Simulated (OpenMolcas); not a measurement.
# CsF (SMILES [F][Cs]), step by step

We compute a single-point energy (HF/ANO-RCC-MB), then a single-point energy (CASSCF(8,8)/ANO-RCC-VTZP), then a single-point energy (CASPT2(8,8)/ANO-RCC-VTZP) of CsF. 

The calculation is run with OpenMolcas 26.06.

## 1. Starting point

The species is CsF (2 atoms), meant as a singlet with charge 0. As SMILES, `[F][Cs]`. Geometry: the measured bond length.

Bond lengths: F1–Cs2 2.345 Å.

## 2. A single-point energy at HF/ANO-RCC-MB (DKH2) (run 1)

Input file geom.xyz:

```xyz
2

F      0.000000     0.000000     0.000000
Cs     0.000000     0.000000     2.345351
```

Input file step1.input:

```
>>> EXPORT MOLCAS_PRINT=2

&GATEWAY
 Coord=geom.xyz
 Basis=ANO-RCC-MB
 Group=NoSym

&SEWARD

&SCF
 PrOrbitals=1 1
```

Command:

```console
$ export MOLCAS_MEM=1860
$ pymolcas step1.input > step1.log
```

Log:

```text
--- Start Module: gateway ---
[...]
--- Stop Module: gateway /rc=_RC_ALL_IS_WELL_ ---
--- Start Module: seward ---
[...]
      Basis functions           36
--- Stop Module: seward /rc=_RC_ALL_IS_WELL_ ---
[...]
--- Start Module: scf ---
[...]
       Convergence after   9 Iterations
[...]
::    Total SCF energy                              -7880.3015782452
[...]
      Total spin, S                                     0.0000000000
[...]
      Total electronic charge=   64.000000
      Total            charge=   -0.000000
[...]
      Dipole Moment (debye):
      Origin of the operator (angstrom)=    0.0000    0.0000    2.0520
                   X= -2.6631E-10               Y= -3.1950E-11               Z=  9.6994E+00           Total=  9.6994E+00
      Quadrupole Moment (debye*angstrom):
[...]
--- Stop Module: scf /rc=_RC_ALL_IS_WELL_ ---
[...]
```

Run time: 4.2 s. Hardware: 1 thread of Arm Neoverse V1, shared host; peak memory 0.38 GiB.

## 3. A single-point energy at CASSCF(8,8)/ANO-RCC-VTZP (DKH2, RICD fitting) (run 2)

geom.xyz is that of step 2.

Input file step2.inp:

```
&GATEWAY
  Coord
  geom.xyz
  Basis
  ANO-RCC-MB
  Group
  NoSym

&SEWARD

&RASSCF
  FileOrb
  $CurrDir/step1.ScfOrb
  Spin
  1
  Nactel
  8 0 0
  Inactive
  28
  Ras2
  8
  OrbListing
  Nothing
>>> COPY $Project.RunFile RUNFIL1
>>> COPY $Project.RasOrb INPORB

&GATEWAY
  Coord
  geom.xyz
  Basis
  ANO-RCC-VTZP
  Group
  NoSym
  RICD

&SEWARD
>>> COPY $Project.RunFile RUNFIL2

&EXPBAS

&RASSCF
  FileOrb
  $Project.ExpOrb
  Spin
  1
  Nactel
  8 0 0
  Inactive
  28
  Ras2
  8
  OrbListing
  Nothing
```

Command:

```console
$ export MOLCAS_MEM=1860
$ pymolcas step2.inp > step2.log
```

Log:

```text
--- Start Module: gateway ---
[...]
--- Stop Module: gateway /rc=_RC_ALL_IS_WELL_ ---
[...]
      Basis functions           36
[...]
      Number of active orbitals                  8
[...]
      Spin quantum number                      0.0
[...]
      Active orbitals                            8
[...]
      Number of CSFs                          1764
[...]
      Number of root(s) required                 1
[...]
 ###    WARNING: Large orbital rotation.                                     ###
 ###############################################################################
      Molecular orbital  26 of symmetry 1 MO space 1  weight is    0.424477
[...]
      Convergence after  7 iterations
[...]
      printout of CI-coefficients larger than  0.05 for root  1
      energy=   -7880.313401
      conf/sym  11111111     Coeff  Weight
             1  22220000  -0.98200 0.96431
            18  22202000   0.07672 0.00589
           119  22uud0d0  -0.07894 0.00623
           124  2u2udd00   0.07894 0.00623
      Natural orbitals and occupation numbers for root  1
      sym 1:   1.998567   1.981030   1.981030   1.962505   0.037464   0.018926   0.018926   0.001552
      ************************************************************************************************************************
      *                                                    Final results                                                     *
[...]
::    RASSCF root number  1 Total energy:  -7880.31340053
[...]
      Basis functions          102
[...]
--- Start Module: expbas ---
[...]
--- Stop Module: expbas /rc=_RC_ALL_IS_WELL_ ---
--- Start Module: rasscf ---
[...]
      Convergence after 13 iterations
[...]
      Natural orbitals and occupation numbers for root  1
      sym 1:   1.989619   1.978675   1.978675   1.979958   0.019774   0.021101   0.021101   0.011096
      ************************************************************************************************************************
      *                                                    Final results                                                     *
[...]
::    RASSCF root number  1 Total energy:  -7880.59382623
[...]
      Total electronic charge=   64.000000
      Total            charge=   -0.000000
[...]
      Dipole Moment (debye):
      Origin of the operator (angstrom)=    0.0000    0.0000    2.0520
                   X=  3.6910E-09               Y=  1.4689E-08               Z=  8.5523E+00           Total=  8.5523E+00
      Quadrupole Moment (debye*angstrom):
[...]
--- Stop Module: rasscf /rc=_RC_ALL_IS_WELL_ ---
[...]
```

Wall time 39 s (1 thread of Arm Neoverse V1, shared host); peak memory 0.51 GiB.

## 4. A single-point energy at CASPT2(8,8)/ANO-RCC-VTZP (DKH2, RICD fitting, ipea shift 0.25 Eh, pt2 variant SS) (run 3)

geom.xyz is that of step 3.

Input file step3.inp:

```
&GATEWAY
  Coord=geom.xyz
  Basis=ANO-RCC-VTZP
  Group=NoSym
  RICD

&SEWARD

&RASSCF
  FileOrb=$CurrDir/step2.RasOrb
  Spin=1
  Nactel=8 0 0
  Inactive=28
  Ras2=8
  OrbListing=Nothing

&CASPT2
  Imaginary=0.2
```

Command:

```console
$ export MOLCAS_MEM=1860
$ pymolcas step3.inp > step3.log
```

Log:

```text
--- Start Module: gateway ---
[...]
--- Stop Module: gateway /rc=_RC_ALL_IS_WELL_ ---
[...]
      Basis functions          102
[...]
--- Start Module: rasscf ---
[...]
      Number of active orbitals                  8
[...]
      Spin quantum number                      0.0
[...]
      Active orbitals                            8
[...]
      Number of CSFs                          1764
[...]
      Number of root(s) required                 1
[...]
      Convergence after  5 iterations
[...]
      printout of CI-coefficients larger than  0.05 for root  1
      energy=   -7880.593826
      conf/sym  11111111     Coeff  Weight
             1  22220000   0.98205 0.96441
            18  22202000  -0.05352 0.00286
            63  22020020  -0.05717 0.00327
            72  2ud20ud0   0.05125 0.00263
            90  20220200  -0.05717 0.00327
           119  22uud0d0   0.05074 0.00257
[...]
      Natural orbitals and occupation numbers for root  1
      sym 1:   1.989619   1.978676   1.978676   1.979958   0.019774   0.021101   0.021101   0.011096
      ************************************************************************************************************************
      *                                                    Final results                                                     *
[...]
::    RASSCF root number  1 Total energy:  -7880.59382623
[...]
      Total electronic charge=   64.000000
      Total            charge=   -0.000000
[...]
      Dipole Moment (debye):
      Origin of the operator (angstrom)=    0.0000    0.0000    2.0520
                   X= -6.2178E-10               Y=  1.2601E-09               Z=  8.5522E+00           Total=  8.5522E+00
      Quadrupole Moment (debye*angstrom):
[...]
--- Stop Module: rasscf /rc=_RC_ALL_IS_WELL_ ---
[...]
--- Start Module: caspt2 ---
[...]
      E2 (Variational):          -0.2809546706
      Total energy:           -7880.8747808995
[...]
      Reference weight:           0.93043
[...]
::    CASPT2 Root  1     Total energy:  -7880.87478090
[...]
--- Stop Module: caspt2 /rc=_RC_ALL_IS_WELL_ ---
[...]
```

It took 34 s on 1 thread of Arm Neoverse V1, shared host; peak memory 0.51 GiB.

## 5. What came out

| quantity | value |
| --- | --- |
| run 1, HF/ANO-RCC-MB: total energy | -7880.30158 Eh |
| run 1, HF/ANO-RCC-MB: dipole moment | 9.70 D |
| run 1, HF/ANO-RCC-MB: HOMO energy | -5.82 eV |
| run 1, HF/ANO-RCC-MB: LUMO energy | 0.14 eV |
| run 1, HF/ANO-RCC-MB: HOMO–LUMO gap | 5.96 eV |
| run 2, CASSCF(8,8)/ANO-RCC-VTZP: total energy | -7880.59383 Eh |
| run 2, CASSCF(8,8)/ANO-RCC-VTZP: dipole moment (CASSCF density) | 8.55 D |
| run 3, CASPT2(8,8)/ANO-RCC-VTZP: total energy | -7880.87478 Eh |
| run 3, CASPT2(8,8)/ANO-RCC-VTZP: dipole moment (CASSCF density) | 8.55 D |
